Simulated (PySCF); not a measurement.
**FIn (InF): RPA/STO-6G**

What is the energy change on altering one bond length of FIn (InF) at RPA/STO-6G? The job is set up through a Python script.

The results are computed with PySCF 2.14.0.

## (1) The system as given

FIn: 2 atoms, total charge 0, spin state singlet. As SMILES, `[F][In]`. The coordinates come from a PBE0-D4/def2-TZVP relaxation.

Bond lengths: F1–In2 1.994 Å.

## (2) A single-point energy at RPA/STO-6G

calc.py reads:

```python
# InF
from pyscf import gto
from pyscf.gw.rpa import RPA

mol = gto.M(
    atom='''
F    0.000000   0.000000   0.015910
In   0.000000   0.000000   2.009580
''',
    spin=0,
    verbose=4,
    basis='sto-6g',
    max_memory=1860,
)

myscf = mol.RHF()
myscf.conv_tol = 1e-10
myscf.kernel()
if not myscf.converged:
    myscf = myscf.newton().run(myscf.mo_coeff, myscf.mo_occ)

rpa = RPA(myscf, frozen=19)
rpa.kernel()
e_exx = myscf.e_tot
e_final = e_exx + rpa.e_corr
print('E(%s) = %.9f' % ('RPA', e_final))
```

On the command line:

```console
$ OMP_NUM_THREADS=1 python calc.py
```

Log:

```text
PySCF version 2.14.0

[INPUT] num. atoms = 2
[INPUT] num. electrons = 58
[INPUT] charge = 0
[INPUT] spin (= nelec alpha-beta = 2S) = 0
[INPUT] symmetry False subgroup None
[INPUT] Mole.unit = angstrom
[INPUT] Symbol           X                Y                Z      unit          X                Y                Z       unit  Magmom
[INPUT]  1 F      0.000000000000   0.000000000000   0.015910000000 AA    0.000000000000   0.000000000000   0.030065542642 Bohr   0.0
[INPUT]  2 In     0.000000000000   0.000000000000   2.009580000000 AA    0.000000000000   0.000000000000   3.797555825403 Bohr   0.0

nuclear repulsion = 117.054051079527
number of shells = 14
number of NR pGTOs = 192
number of NR cGTOs = 32
basis = sto-6g
ecp = {}

******** <class 'pyscf.scf.hf.RHF'> ********
method = RHF
initial guess = minao
damping factor = 0
level_shift factor = 0
DIIS = <class 'pyscf.scf.diis.CDIIS'>
diis_start_cycle = 1
diis_space = 8
diis_damp = 0
SCF conv_tol = 1e-10
SCF conv_tol_grad = None
SCF max_cycles = 50
direct_scf = True
direct_scf_tol = 1e-13
Set gradient conv threshold to 1e-05
Initial guess from minao.
init E= -5798.05171583426
  HOMO = -0.572536485393894  LUMO = -0.245524491820229  gap/eV = 8.89845
cycle= 1 E= -5811.48684317071  delta_E= -13.4  |g|= 0.37  |ddm|= 1.36
  HOMO = -0.131301577491755  LUMO = 0.221208170338507  gap/eV = 9.59228
cycle= 2 E= -5811.54717013036  delta_E= -0.0603  |g|= 0.198  |ddm|= 1.07
  HOMO = -0.158186189347632  LUMO = 0.231308446007457  gap/eV = 10.59869
cycle= 3 E= -5811.56556533182  delta_E= -0.0184  |g|= 0.0328  |ddm|= 0.352
  HOMO = -0.159611457901899  LUMO = 0.230411417853805  gap/eV = 10.61306
cycle= 4 E= -5811.56653593409  delta_E= -0.000971  |g|= 0.0115  |ddm|= 0.0934
  HOMO = -0.157802033149115  LUMO = 0.230110391975221  gap/eV = 10.55563
cycle= 5 E= -5811.56674650467  delta_E= -0.000211  |g|= 0.00199  |ddm|= 0.0604
  HOMO = -0.157780317364687  LUMO = 0.230237463337415  gap/eV = 10.55850
cycle= 6 E= -5811.56675180935  delta_E= -5.3e-06  |g|= 0.000412  |ddm|= 0.00829
  HOMO = -0.157715289402961  LUMO = 0.230237898312095  gap/eV = 10.55674
cycle= 7 E= -5811.56675199928  delta_E= -1.9e-07  |g|= 8.28e-05  |ddm|= 0.00162
  HOMO = -0.157704542923442  LUMO = 0.230244139643126  gap/eV = 10.55662
cycle= 8 E= -5811.56675200761  delta_E= -8.33e-09  |g|= 1.43e-05  |ddm|= 0.000348
  HOMO = -0.157704371816384  LUMO = 0.23024247343784  gap/eV = 10.55657
cycle= 9 E= -5811.56675200791  delta_E= -2.96e-10  |g|= 3.63e-06  |ddm|= 7.82e-05
  HOMO = -0.157704831607862  LUMO = 0.230243049473366  gap/eV = 10.55660
cycle= 10 E= -5811.56675200793  delta_E= -1.91e-11  |g|= 1.33e-07  |ddm|= 2e-05
  HOMO = -0.157704840587371  LUMO = 0.230243046504593  gap/eV = 10.55660
Extra cycle  E= -5811.56675200793  delta_E= 9.09e-13  |g|= 5.02e-08  |ddm|= 2.71e-07
converged SCF energy = -5811.56675200793
ETB for F: l = 0, exps = 0.631639956 * 2^n , n = 0..12
ETB for F: l = 1, exps = 0.631639956 * 2^n , n = 0..10
ETB for F: l = 2, exps = 0.631639956 * 2^n , n = 0..7
ETB for In: l = 0, exps = 0.19738203738 * 2^n , n = 0..19
ETB for In: l = 1, exps = 0.19738203738 * 2^n , n = 0..17
ETB for In: l = 2, exps = 0.19738203738 * 2^n , n = 0..15
ETB for In: l = 3, exps = 0.49399738638284424 * 2^n , n = 0..12
ETB for In: l = 4, exps = 1.2363506882 * 2^n , n = 0..9

WARN: Even tempered Gaussians are generated as DF auxbasis for  F In

******** <class 'pyscf.gw.rpa.RPA'> ********
method = RPA
nocc = 10  nmo = 13
frozen orbitals = 19
mem_avail = 1724.03  mem_blk = 0.01  auxlen = 421

******** <class 'pyscf.df.df.DF'> ********
auxbasis = auxmol.basis = {'F': [[0, [np.float64(2587.197259776), 1]], [0, [np.float64(1293.598629888), 1]], [0, [np.float64(646.799314944), 1]], [0, [np.float64(323.399657472), 1]], [0, [np.float64(161.699828736), 1]], [0, [np.float64(80.849914368), 1]], [0, [np.float64(40.424957184), 1]], [0, [np.float64(20.212478592), 1]], [0, [np.float64(10.106239296), 1]], [0, [np.float64(5.053119648), 1]], [0, [np.float64(2.526559824), 1]], [0, [np.float64(1.263279912), 1]], [0, [np.float64(0.631639956), 1]], [1, [np.float64(646.799314944), 1]], [1, [np.float64(323.399657472), 1]], [1, [np.float64(161.699828736), 1]], [1, [np.float64(80.849914368), 1]], [1, [np.float64(40.424957184), 1]], [1, [np.float64(20.212478592), 1]], [1, [np.float64(10.106239296), 1]], [1, [np.float64(5.053119648), 1]], [1, [np.float64(2.526559824), 1]], [1, [np.float64(1.263279912), 1]], [1, [np.float64(0.631639956), 1]], [2, [np.float64(80.849914368), 1]], [2, [np.float64(40.424957184), 1]], [2, [np.float64(20.212478592), 1]], [2, [np.float64(10.106239296), 1]], [2, [np.float64(5.053119648), 1]], [2, [np.float64(2.526559824), 1]], [2, [np.float64(1.263279912), 1]], [2, [np.float64(0.631639956), 1]]], 'In': [[0, [np.float64(103485.03361388545), 1]], [0, [np.float64(51742.51680694272), 1]], [0, [np.float64(25871.25840347136), 1]], [0, [np.float64(12935.62920173568), 1]], [0, [np.float64(6467.81460086784), 1]], [0, [np.float64(3233.90730043392), 1]], [0, [np.float64(1616.95365021696), 1]], [0, [np.float64(808.47682510848), 1]], [0, [np.float64(404.23841255424), 1]], [0, [np.float64(202.11920627712), 1]], [0, [np.float64(101.05960313856), 1]], [0, [np.float64(50.52980156928), 1]], [0, [np.float64(25.26490078464), 1]], [0, [np.float64(12.63245039232), 1]], [0, [np.float64(6.31622519616), 1]], [0, [np.float64(3.15811259808), 1]], [0, [np.float64(1.57905629904), 1]], [0, [np.float64(0.78952814952), 1]], [0, [np.float64(0.39476407476), 1]], [0, [np.float64(0.19738203738), 1]], [1, [np.float64(25871.25840347136), 1]], [1, [np.float64(12935.62920173568), 1]], [1, [np.float64(6467.81460086784), 1]], [1, [np.float64(3233.90730043392), 1]], [1, [np.float64(1616.95365021696), 1]], [1, [np.float64(808.47682510848), 1]], [1, [np.float64(404.23841255424), 1]], [1, [np.float64(202.11920627712), 1]], [1, [np.float64(101.05960313856), 1]], [1, [np.float64(50.52980156928), 1]], [1, [np.float64(25.26490078464), 1]], [1, [np.float64(12.63245039232), 1]], [1, [np.float64(6.31622519616), 1]], [1, [np.float64(3.15811259808), 1]], [1, [np.float64(1.57905629904), 1]], [1, [np.float64(0.78952814952), 1]], [1, [np.float64(0.39476407476), 1]], [1, [np.float64(0.19738203738), 1]], [2, [np.float64(6467.81460086784), 1]], [2, [np.float64(3233.90730043392), 1]], [2, [np.float64(1616.95365021696), 1]], [2, [np.float64(808.47682510848), 1]], [2, [np.float64(404.23841255424), 1]], [2, [np.float64(202.11920627712), 1]], [2, [np.float64(101.05960313856), 1]], [2, [np.float64(50.52980156928), 1]], [2, [np.float64(25.26490078464), 1]], [2, [np.float64(12.63245039232), 1]], [2, [np.float64(6.31622519616), 1]], [2, [np.float64(3.15811259808), 1]], [2, [np.float64(1.57905629904), 1]], [2, [np.float64(0.78952814952), 1]], [2, [np.float64(0.39476407476), 1]], [2, [np.float64(0.19738203738), 1]], [3, [np.float64(2023.41329462413), 1]], [3, [np.float64(1011.706647312065), 1]], [3, [np.float64(505.8533236560325), 1]], [3, [np.float64(252.92666182801625), 1]], [3, [np.float64(126.46333091400813), 1]], [3, [np.float64(63.23166545700406), 1]], [3, [np.float64(31.61583272850203), 1]], [3, [np.float64(15.807916364251016), 1]], [3, [np.float64(7.903958182125508), 1]], [3, [np.float64(3.951979091062754), 1]], [3, [np.float64(1.975989545531377), 1]], [3, [np.float64(0.9879947727656885), 1]], [3, [np.float64(0.49399738638284424), 1]], [4, [np.float64(633.0115523584), 1]], [4, [np.float64(316.5057761792), 1]], [4, [np.float64(158.2528880896), 1]], [4, [np.float64(79.1264440448), 1]], [4, [np.float64(39.5632220224), 1]], [4, [np.float64(19.7816110112), 1]], [4, [np.float64(9.8908055056), 1]], [4, [np.float64(4.9454027528), 1]], [4, [np.float64(2.4727013764), 1]], [4, [np.float64(1.2363506882), 1]]]}
Lowest orbital energy difference:  3.8795e-01
E(RPA) = -5811.62427200714  E_corr = -0.0577789653579109  E_hf = -5811.56649304178
E(RPA) = -5811.624530973
```

Run time: 2.3 s. Hardware: 1 thread of Arm Neoverse V1, shared host; peak memory 0.13 GiB.

## (3) The distorted shape, same level

input.py reads:

```python
from pyscf import gto
from pyscf.gw.rpa import RPA

mol = gto.M(
    atom='F 0.000000 0.000000 -2.376520; In -0.000000 -0.000000 2.009580',
    basis='sto-6g',
    max_memory=1860,
    verbose=4,
)

hf = mol.RHF()
hf.conv_tol = 1e-10
hf.kernel()
if not hf.converged:
    hf = hf.newton().run(hf.mo_coeff, hf.mo_occ)

rpa = RPA(hf, frozen=19)
rpa.kernel()
e_exx = hf.e_tot
e_tot = e_exx + rpa.e_corr
print('Final energy', e_tot)
```

On the command line:

```console
$ OMP_NUM_THREADS=1 python input.py
```

Log:

```text
PySCF version 2.14.0

[INPUT] num. atoms = 2
[INPUT] num. electrons = 58
[INPUT] charge = 0
[INPUT] spin (= nelec alpha-beta = 2S) = 0
[INPUT] symmetry False subgroup None
[INPUT] Mole.unit = angstrom
[INPUT] Symbol           X                Y                Z      unit          X                Y                Z       unit  Magmom
[INPUT]  1 F      0.000000000000   0.000000000000  -2.376520000000 AA    0.000000000000   0.000000000000  -4.490971929551 Bohr   0.0
[INPUT]  2 In     0.000000000000   0.000000000000   2.009580000000 AA    0.000000000000   0.000000000000   3.797555825403 Bohr   0.0

nuclear repulsion = 53.2060714565833
number of shells = 14
number of NR pGTOs = 192
number of NR cGTOs = 32
basis = sto-6g
ecp = {}

******** <class 'pyscf.scf.hf.RHF'> ********
method = RHF
initial guess = minao
damping factor = 0
level_shift factor = 0
DIIS = <class 'pyscf.scf.diis.CDIIS'>
diis_start_cycle = 1
diis_space = 8
diis_damp = 0
SCF conv_tol = 1e-10
SCF conv_tol_grad = None
SCF max_cycles = 50
direct_scf = True
direct_scf_tol = 1e-13
Set gradient conv threshold to 1e-05
Initial guess from minao.
init E= -5797.69945456614
  HOMO = -0.645371123471992  LUMO = -0.254324827915175  gap/eV = 10.64091
cycle= 1 E= -5811.15121309209  delta_E= -13.5  |g|= 0.217  |ddm|= 1.02
  HOMO = 0.0734533041633454  LUMO = 0.239595254515528  gap/eV = 4.52095
cycle= 2 E= -5798.48079834418  delta_E= 12.7  |g|= 0.273  |ddm|= 5.43
  HOMO = 0.0290235927182969  LUMO = 0.393063311407281  gap/eV = 9.90603
cycle= 3 E= -5811.14533701343  delta_E= -12.7  |g|= 0.113  |ddm|= 5.48
  HOMO = -0.230775413212069  LUMO = 0.17576694431416  gap/eV = 11.06258
cycle= 4 E= -5811.15901990701  delta_E= -0.0137  |g|= 0.0498  |ddm|=  0.3
  HOMO = 0.0549570502755243  LUMO = 0.10399552317715  gap/eV = 1.33440
cycle= 5 E= -5811.16699622714  delta_E= -0.00798  |g|= 0.0554  |ddm|= 0.295
  HOMO = 0.0858729550406956  LUMO = 0.181032467135962  gap/eV = 2.58942
cycle= 6 E= -5798.48040134952  delta_E= 12.7  |g|= 0.268  |ddm|= 5.47
  HOMO = 0.0860536594015033  LUMO = 0.180110305289977  gap/eV = 2.55941
cycle= 7 E= -5798.48090382739  delta_E= -0.000502  |g|= 0.276  |ddm|= 0.00309
  HOMO = 0.0731360657157865  LUMO = 0.222251076362624  gap/eV = 4.05763
cycle= 8 E= -5798.54603981166  delta_E= -0.0651  |g|= 0.808  |ddm|= 0.192
  HOMO = 0.0771379979655986  LUMO = 0.201042518529924  gap/eV = 3.37161
cycle= 9 E= -5798.58175635446  delta_E= -0.0357  |g|= 0.982  |ddm|= 0.0628
  HOMO = 0.0755484752455182  LUMO = 0.221721797029937  gap/eV = 3.97758
cycle= 10 E= -5798.53875743243  delta_E= 0.043  |g|= 0.768  |ddm|= 0.0773
  HOMO = 0.0757904189947142  LUMO = 0.220510031428171  gap/eV = 3.93802
[... cycles 11 to 40 left out ...]
cycle= 41 E= -5798.9197983668  delta_E= -0.12  |g|= 1.93  |ddm|= 0.104
  HOMO = 0.0759436503777533  LUMO = 0.178837324679784  gap/eV = 2.79988
cycle= 42 E= -5798.85113791425  delta_E= 0.0687  |g|= 1.79  |ddm|= 0.058
  HOMO = 0.0946892489736865  LUMO = 0.0967244179314106  gap/eV = 0.05538
cycle= 43 E= -5807.05532240956  delta_E= -8.2  |g|= 4.37  |ddm|= 3.18
  HOMO = 0.0891049400503437  LUMO = 0.119280841621644  gap/eV = 0.82113
cycle= 44 E= -5801.02389219496  delta_E= 6.03  |g|= 3.85  |ddm|= 2.67
  HOMO = 0.0915976115756384  LUMO = 0.109481871998395  gap/eV = 0.48666
cycle= 45 E= -5801.61202460992  delta_E= -0.588  |g|= 4.06  |ddm|= 0.249
  HOMO = 0.0668728090208638  LUMO = 0.102606364707674  gap/eV = 0.97236
cycle= 46 E= -5811.22710670436  delta_E= -9.62  |g|= 0.0865  |ddm|= 4.53
  HOMO = -0.0429100664248376  LUMO = 0.137199349576551  gap/eV = 4.90103
cycle= 47 E= -5811.21584881446  delta_E= 0.0113  |g|= 0.108  |ddm|= 0.674
  HOMO = -0.00890119034690506  LUMO = 0.133523505445196  gap/eV = 3.87557
cycle= 48 E= -5811.22776735935  delta_E= -0.0119  |g|= 0.0896  |ddm|= 0.188
  HOMO = 0.0052385590604464  LUMO = 0.13626023377898  gap/eV = 3.56528
cycle= 49 E= -5811.24369475698  delta_E= -0.0159  |g|= 0.0228  |ddm|= 0.458
  HOMO = 0.00678960084732835  LUMO = 0.135911399976767  gap/eV = 3.51358
cycle= 50 E= -5811.24417967636  delta_E= -0.000485  |g|= 0.011  |ddm|= 0.127
SCF not converged.
SCF energy = -5811.24417967636

******** <class 'pyscf.soscf.newton_ah.SecondOrderRHF'> ********
method = SecondOrderRHF
initial guess = minao
damping factor = 0
level_shift factor = 0
DIIS = <class 'pyscf.scf.diis.CDIIS'>
diis_start_cycle = 1
diis_space = 8
diis_damp = 0
SCF conv_tol = 1e-10
SCF conv_tol_grad = None
SCF max_cycles = 50
direct_scf = True
direct_scf_tol = 1e-13
******** <class 'pyscf.scf.hf.RHF'> Newton solver flags ********
SCF tol = 1e-10
conv_tol_grad = None
max. SCF cycles = 50
direct_scf = True
direct_scf_tol = 1e-13
max_cycle_inner = 12
max_stepsize = 0.05
ah_start_tol = 1e+09
ah_level_shift = 0
ah_conv_tol = 1e-12
ah_lindep = 1e-14
ah_start_cycle = 1
ah_max_cycle = 40
ah_grad_trust_region = 2.5
kf_interval = 4
kf_trust_region = 5
canonicalization = True
Set conv_tol_grad to 1e-05
  HOMO = -0.006300238821259  LUMO = 0.135242358153552  gap/eV = 3.85157
Initial guess E= -5811.24417967636  |g|= 0.0110021
macro= 0  E= -5811.24432834158  delta_E= -0.000148665  |g|= 0.00046451  2 KF 8 JK
macro= 1  E= -5811.24432834535  delta_E= -3.7744e-09  |g|= 4.44165e-05  1 KF 4 JK
macro= 2  E= -5811.24432834535  delta_E= -9.09495e-13  |g|= 5.71731e-07  1 KF 2 JK
Canonicalize SCF orbitals
macro X = 3  E=-5811.24432834535  |g|= 5.71731e-07  total 5 KF 18 JK
converged SCF energy = -5811.24432834535
ETB for In: l = 0, exps = 0.19738203738 * 2^n , n = 0..19
ETB for In: l = 1, exps = 0.19738203738 * 2^n , n = 0..17
ETB for In: l = 2, exps = 0.19738203738 * 2^n , n = 0..15
ETB for In: l = 3, exps = 0.49399738638284424 * 2^n , n = 0..12
ETB for In: l = 4, exps = 1.2363506882 * 2^n , n = 0..9
ETB for F: l = 0, exps = 0.631639956 * 2^n , n = 0..12
ETB for F: l = 1, exps = 0.631639956 * 2^n , n = 0..10
ETB for F: l = 2, exps = 0.631639956 * 2^n , n = 0..7

WARN: Even tempered Gaussians are generated as DF auxbasis for  In F

******** <class 'pyscf.gw.rpa.RPA'> ********
method = RPA
nocc = 10  nmo = 13
frozen orbitals = 19
mem_avail = 1723.85  mem_blk = 0.01  auxlen = 421

******** <class 'pyscf.df.df.DF'> ********
auxbasis = auxmol.basis = {'In': [[0, [np.float64(103485.03361388545), 1]], [0, [np.float64(51742.51680694272), 1]], [0, [np.float64(25871.25840347136), 1]], [0, [np.float64(12935.62920173568), 1]], [0, [np.float64(6467.81460086784), 1]], [0, [np.float64(3233.90730043392), 1]], [0, [np.float64(1616.95365021696), 1]], [0, [np.float64(808.47682510848), 1]], [0, [np.float64(404.23841255424), 1]], [0, [np.float64(202.11920627712), 1]], [0, [np.float64(101.05960313856), 1]], [0, [np.float64(50.52980156928), 1]], [0, [np.float64(25.26490078464), 1]], [0, [np.float64(12.63245039232), 1]], [0, [np.float64(6.31622519616), 1]], [0, [np.float64(3.15811259808), 1]], [0, [np.float64(1.57905629904), 1]], [0, [np.float64(0.78952814952), 1]], [0, [np.float64(0.39476407476), 1]], [0, [np.float64(0.19738203738), 1]], [1, [np.float64(25871.25840347136), 1]], [1, [np.float64(12935.62920173568), 1]], [1, [np.float64(6467.81460086784), 1]], [1, [np.float64(3233.90730043392), 1]], [1, [np.float64(1616.95365021696), 1]], [1, [np.float64(808.47682510848), 1]], [1, [np.float64(404.23841255424), 1]], [1, [np.float64(202.11920627712), 1]], [1, [np.float64(101.05960313856), 1]], [1, [np.float64(50.52980156928), 1]], [1, [np.float64(25.26490078464), 1]], [1, [np.float64(12.63245039232), 1]], [1, [np.float64(6.31622519616), 1]], [1, [np.float64(3.15811259808), 1]], [1, [np.float64(1.57905629904), 1]], [1, [np.float64(0.78952814952), 1]], [1, [np.float64(0.39476407476), 1]], [1, [np.float64(0.19738203738), 1]], [2, [np.float64(6467.81460086784), 1]], [2, [np.float64(3233.90730043392), 1]], [2, [np.float64(1616.95365021696), 1]], [2, [np.float64(808.47682510848), 1]], [2, [np.float64(404.23841255424), 1]], [2, [np.float64(202.11920627712), 1]], [2, [np.float64(101.05960313856), 1]], [2, [np.float64(50.52980156928), 1]], [2, [np.float64(25.26490078464), 1]], [2, [np.float64(12.63245039232), 1]], [2, [np.float64(6.31622519616), 1]], [2, [np.float64(3.15811259808), 1]], [2, [np.float64(1.57905629904), 1]], [2, [np.float64(0.78952814952), 1]], [2, [np.float64(0.39476407476), 1]], [2, [np.float64(0.19738203738), 1]], [3, [np.float64(2023.41329462413), 1]], [3, [np.float64(1011.706647312065), 1]], [3, [np.float64(505.8533236560325), 1]], [3, [np.float64(252.92666182801625), 1]], [3, [np.float64(126.46333091400813), 1]], [3, [np.float64(63.23166545700406), 1]], [3, [np.float64(31.61583272850203), 1]], [3, [np.float64(15.807916364251016), 1]], [3, [np.float64(7.903958182125508), 1]], [3, [np.float64(3.951979091062754), 1]], [3, [np.float64(1.975989545531377), 1]], [3, [np.float64(0.9879947727656885), 1]], [3, [np.float64(0.49399738638284424), 1]], [4, [np.float64(633.0115523584), 1]], [4, [np.float64(316.5057761792), 1]], [4, [np.float64(158.2528880896), 1]], [4, [np.float64(79.1264440448), 1]], [4, [np.float64(39.5632220224), 1]], [4, [np.float64(19.7816110112), 1]], [4, [np.float64(9.8908055056), 1]], [4, [np.float64(4.9454027528), 1]], [4, [np.float64(2.4727013764), 1]], [4, [np.float64(1.2363506882), 1]]], 'F': [[0, [np.float64(2587.197259776), 1]], [0, [np.float64(1293.598629888), 1]], [0, [np.float64(646.799314944), 1]], [0, [np.float64(323.399657472), 1]], [0, [np.float64(161.699828736), 1]], [0, [np.float64(80.849914368), 1]], [0, [np.float64(40.424957184), 1]], [0, [np.float64(20.212478592), 1]], [0, [np.float64(10.106239296), 1]], [0, [np.float64(5.053119648), 1]], [0, [np.float64(2.526559824), 1]], [0, [np.float64(1.263279912), 1]], [0, [np.float64(0.631639956), 1]], [1, [np.float64(646.799314944), 1]], [1, [np.float64(323.399657472), 1]], [1, [np.float64(161.699828736), 1]], [1, [np.float64(80.849914368), 1]], [1, [np.float64(40.424957184), 1]], [1, [np.float64(20.212478592), 1]], [1, [np.float64(10.106239296), 1]], [1, [np.float64(5.053119648), 1]], [1, [np.float64(2.526559824), 1]], [1, [np.float64(1.263279912), 1]], [1, [np.float64(0.631639956), 1]], [2, [np.float64(80.849914368), 1]], [2, [np.float64(40.424957184), 1]], [2, [np.float64(20.212478592), 1]], [2, [np.float64(10.106239296), 1]], [2, [np.float64(5.053119648), 1]], [2, [np.float64(2.526559824), 1]], [2, [np.float64(1.263279912), 1]], [2, [np.float64(0.631639956), 1]]]}
Lowest orbital energy difference:  1.3632e-01
E(RPA) = -5811.37701975419  E_corr = -0.13284147094602  E_hf = -5811.24417828324
Final energy -5811.377169816299
```

Wall time 2.2 s (1 thread of Arm Neoverse V1, shared host); peak memory 0.13 GiB.

## (4) Outcome

At RPA/STO-6G, 19 core orbitals frozen:

| quantity | value |
| --- | --- |
| first shape: total energy | -5811.62453 Eh |
| first shape: dipole moment (Hartree–Fock density) | 0.87 D |
| first shape: HOMO energy (Hartree–Fock orbitals) | -4.29 eV |
| first shape: LUMO energy (Hartree–Fock orbitals) | 6.27 eV |
| first shape: HOMO–LUMO gap (Hartree–Fock orbitals) | 10.56 eV |
| first shape: RPA correlation energy (valence) | -57.8 mEh |
| distorted shape: total energy | -5811.37717 Eh |
| distorted shape: dipole moment (Hartree–Fock density) | 9.15 D |
| distorted shape: HOMO energy (Hartree–Fock orbitals) | -0.01 eV |
| distorted shape: LUMO energy (Hartree–Fock orbitals) | 3.70 eV |
| distorted shape: HOMO–LUMO gap (Hartree–Fock orbitals) | 3.71 eV |
| distorted shape: RPA correlation energy (valence) | -132.8 mEh |
| energy change with the F1–In2 bond stretched from 1.994 to 4.386 Å | 6.731 eV |

What this shows: One bond (distorted shape) is far stretched, which a spin-restricted single reference describes badly; a broken-symmetry solution may lie lower. With the F1–In2 bond stretched from 1.994 to 4.386 Å the energy rises by 6.73 eV (155 kcal/mol). The first shape isn't relaxed at this level, so the change isn't measured from a minimum. A restricted reference can't describe the breaking bond well at this length. Relativity is left out although the molecule holds a heavy atom.
